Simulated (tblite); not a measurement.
# CH7B2FSi (SMILES CB([SiH3])BF) at GFN1-xTB

What is the energy difference between two shapes of CH7B2FSi at GFN1-xTB? 

The results are computed with tblite 0.8.0.

31 further runs of the same task are left out: 31 set aside as unsound or not needed.

**1. The molecule**

CH7B2FSi: 12 atoms, total charge 0, spin state singlet. SMILES: `CB([SiH3])BF`. Geometry: optimised at GFN1-xTB. This is one conformer, not always the lowest.

Bond lengths: C1–B2 1.594 Å, B2–Si3 2.013 Å, B2–B4 1.643 Å, B4–F5 1.341 Å, C1–H6 1.089 Å, C1–H7 1.095 Å, C1–H8 1.091 Å, Si3–H9 1.458 Å, Si3–H10 1.458 Å, Si3–H11 1.457 Å, B4–H12 1.201 Å. Some angles: C1–B2–Si3 116.0°, C1–B2–B4 119.0°, Si3–B2–B4 124.6°, B2–B4–F5 124.7°, B2–C1–H6 114.1°, B2–C1–H7 105.9°, B2–C1–H8 113.9°, B2–Si3–H9 113.0°, B2–Si3–H10 109.3°, B2–Si3–H11 114.7°.

**2. Vibrational wavenumbers at GFN1-xTB**

Contents of start.xyz:

```xyz
12

C     -0.524156     1.427012     0.506828
B     -0.045333     0.109725    -0.251415
Si     0.262560    -1.510487     0.902531
B      0.327951     0.200859    -1.848879
F     -0.529811    -0.052957    -2.848590
H     -0.259378     2.353166    -0.001622
H     -1.617161     1.375438     0.536509
H     -0.191210     1.485914     1.544476
H     -0.487040    -1.470033     2.152303
H      1.670692    -1.574591     1.275915
H     -0.048123    -2.782359     0.262876
H      1.441018     0.438313    -2.230923
```

Contents of calc.py:

```python
import json
import numpy as np
from tblite.interface import Calculator
from tblite.interface import symbols_to_numbers
from ase.data import atomic_masses

symbols = list(map(str, np.loadtxt("start.xyz", skiprows=2, usecols=0, dtype=str, ndmin=1)))
numbers = np.array(symbols_to_numbers(symbols))
positions = np.loadtxt("start.xyz", skiprows=2, usecols=(1, 2, 3), ndmin=2) / 0.52917721

calculator = Calculator("GFN1-xTB", numbers, positions, charge=0, uhf=0)
calculator.set("verbosity", 0)
calculator.set("accuracy", 0.01)
res = calculator.singlepoint()
h = 0.005  # bohr
n = positions.size
H, D = np.zeros((n, n)), np.zeros((n, 3))
for a in range(n):
    g, d = [], []
    for sign in (1, -1):
        x = positions.ravel().copy()
        x[a] += sign * h
        calculator.update(x.reshape(-1, 3))
        y = calculator.singlepoint()
        g.append(y.get('gradient').ravel())
        d.append(y.get('dipole'))
    H[a], D[a] = (g[0] - g[1]) / (2 * h), (d[0] - d[1]) / (2 * h)
mass = np.repeat(atomic_masses[numbers], 3)
H = (H + H.T) / 2 / np.sqrt(np.outer(mass, mass))
# project out translations and rotations
com = positions - atomic_masses[numbers] @ positions / atomic_masses[numbers].sum()
T = [np.tile(v, len(numbers)) for v in np.eye(3)] + [np.cross(com, v).ravel() for v in np.eye(3)]
U, sv, _ = np.linalg.svd((np.array(T) * np.sqrt(mass)).T)
Q = U[:, (sv > 1e-3 * sv.max()).sum():]
w, V = np.linalg.eigh(Q.T @ H @ Q)
freq = np.sign(w) * np.sqrt(np.abs(w)) * 5140.487
inten = (((Q @ V).T / np.sqrt(mass)) @ D) ** 2
inten = inten.sum(axis=1) * 974.88
print(f"E = {res.get('energy'):.8f} Eh, max gradient {np.abs(res.get('gradient')).max():.2e} Eh/bohr")
print("mode   frequency/cm^-1   IR/(km/mol)")
for i, (v, s) in enumerate(zip(freq, inten), 1):
    print(f"{i:4d} {v:14.2f} {s:14.3f}")
zpe = freq[freq > 0].sum() / 2 / 219474.63
print(f"imaginary modes: {(freq < -10).sum()}, zero-point energy {zpe:.6f} Eh = {zpe * 27.211386:.4f} eV")
out = {k: np.asarray(res.get(k)).tolist() for k in ("energy", "gradient", "charges", "dipole", "orbital-energies", "orbital-occupations")}
out.update(symbols=symbols, positions=(positions * 0.529177210903).tolist(), frequencies=freq.tolist(), intensities=inten.tolist(), zpe=zpe)
json.dump(out, open("results.json", "w"))
```

On the command line:

```
$ python calc.py
```

The log of the run:

```text
E = -15.71712941 Eh, max gradient 2.28e-05 Eh/bohr
mode   frequency/cm^-1   IR/(km/mol)
   1          29.60          0.989
   2          77.74          2.060
   3          89.93          1.451
   4         127.26          1.919
   5         155.98          0.543
   6         207.07          0.242
   7         320.48         13.473
   8         475.08         66.893
   9         496.28         98.461
  10         534.51         88.572
  11         684.93         47.322
  12         776.40         14.443
  13         810.35        823.968
  14         824.85        100.247
  15         850.97        201.645
  16         865.01        196.418
  17         984.97         35.408
  18        1004.36         22.032
  19        1059.63         36.396
  20        1244.89        317.348
  21        1333.12         40.080
  22        1437.32         16.105
  23        1463.21         11.244
  24        2183.55        271.401
  25        2185.39        292.737
  26        2192.23        299.146
  27        2448.72        151.775
  28        2999.13          0.452
  29        3038.12          7.357
  30        3071.72         10.085
imaginary modes: 0, zero-point energy 0.077396 Eh = 2.1060 eV
```

Wall time 0.73 s (1 thread of Intel Xeon at 2.70GHz, shared host).

**3. The distorted shape: energy and forces at GFN1-xTB**

Contents of job.py:

```python
import json
import numpy as np
from ase import Atoms
from ase.units import Bohr
from tblite.ase import TBLite
from ase.units import Debye

system = Atoms(["C", "B", "Si", "B", "F", "H", "H", "H", "H", "H", "H", "H"], positions=Bohr * np.array([
    [-1.208629, 2.804431, 1.965277],
    [-0.220529, 0.412435, 0.485433],
    [0.366779, -2.699018, 2.473292],
    [0.616448, 0.245948, -3.446634],
    [-1.014877, -0.537136, -5.196955],
    [-0.471201, 4.590770, 1.253984],
    [-3.250403, 2.886691, 1.660124],
    [-0.926040, 2.757604, 4.002686],
    [-1.059246, -2.748265, 4.864174],
    [3.043368, -2.935933, 3.201158],
    [-0.271438, -5.083872, 1.197425],
    [2.657465, 0.652126, -4.293439],
]))
start = system.get_positions()

system.calc = TBLite(method="GFN1-xTB", charge=0, accuracy=0.1, spin_polarization=1.0)
print(f"Energy: {system.get_potential_energy():.6f} eV")
print(f"Dipole: {np.linalg.norm(system.get_dipole_moment()) / Debye:.4f} D")
print("Charges:", np.round(system.get_charges(), 4))
print("Forces (eV/angstrom):")
for a, F in zip(system, system.get_forces()):
    print(f"{a.symbol:<2} {F[0]:11.6f} {F[1]:11.6f} {F[2]:11.6f}")
json.dump(dict(energy=system.get_potential_energy(), forces=system.get_forces().tolist(), dipole=system.get_dipole_moment().tolist(), charges=system.get_charges().tolist(),
               symbols=system.get_chemical_symbols(), start=start.tolist(), final=system.positions.tolist()), open("results.json", "w"))
```

On the command line:

```
$ python job.py
```

The log of the run:

```text
------------------------------------------------------------
  cycle        total energy    energy error   density error
------------------------------------------------------------
      1     -15.62985860535  -1.5756770E+01   3.4353079E-01
      2     -15.67238759236  -4.2528987E-02   2.0033613E-01
      3     -15.67206585001   3.2174235E-04   3.7597200E-02
      4     -15.67381955949  -1.7537095E-03   1.2578662E-02
      5     -15.67450967348  -6.9011399E-04   1.1814865E-03
      6     -15.67451507023  -5.3967504E-06   4.6776724E-04
      7     -15.67451513254  -6.2309960E-08   3.7083273E-04
      8     -15.67451563716  -5.0461406E-07   4.9438994E-05
      9     -15.67451564659  -9.4285397E-09   1.5701061E-05
     10     -15.67451564755  -9.6005159E-10   4.4432916E-06
     11     -15.67451564761  -6.6405548E-11   4.1274184E-07
------------------------------------------------------------

 total:                                   0.010 sec
Energy: -426.525296 eV
Dipole: 2.2280 D
Charges: [-0.158   0.0645  0.1664  0.3394 -0.268   0.0425  0.065   0.0468 -0.0746
 -0.072  -0.0722 -0.08  ]
Forces (eV/angstrom):
C    -0.028575    0.385805   -0.571952
B     0.489605   -0.390987   -2.612738
Si    0.099667   -0.560400    0.280928
B    -0.515898    0.356851    2.640294
F    -0.161737    0.022704    0.376414
H     0.035974    0.061072   -0.031791
H    -0.075383   -0.052865   -0.020723
H     0.101585   -0.142049    0.025466
H     0.142798    0.013290   -0.183830
H    -0.255390    0.042294   -0.096155
H     0.073585    0.211006    0.053568
H     0.093770    0.053279    0.140519
```

It took 0.22 s on 1 thread of Intel Xeon at 2.70GHz, shared host.

**4. Outcome**

At GFN1-xTB:

| quantity | value |
| --- | --- |
| first shape: total energy | -15.71713 Eh |
| first shape: dipole moment | 1.92 D |
| first shape: HOMO energy | -11.33 eV |
| first shape: LUMO energy | -8.83 eV |
| first shape: HOMO–LUMO gap | 2.51 eV |
| first shape: largest force on an atom | 0.001 eV/Å |
| first shape: lowest harmonic wavenumber | 30 cm⁻¹ |
| first shape: highest harmonic wavenumber | 3072 cm⁻¹ |
| first shape: zero-point energy | 203.2 kJ/mol |
| distorted shape: total energy | -15.67452 Eh |
| distorted shape: dipole moment | 2.23 D |
| distorted shape: largest force on an atom | 2.714 eV/Å |
| energy change with the atoms displaced | 1.160 eV |

In words: With the atoms displaced the energy rises by 1.16 eV (27 kcal/mol). 
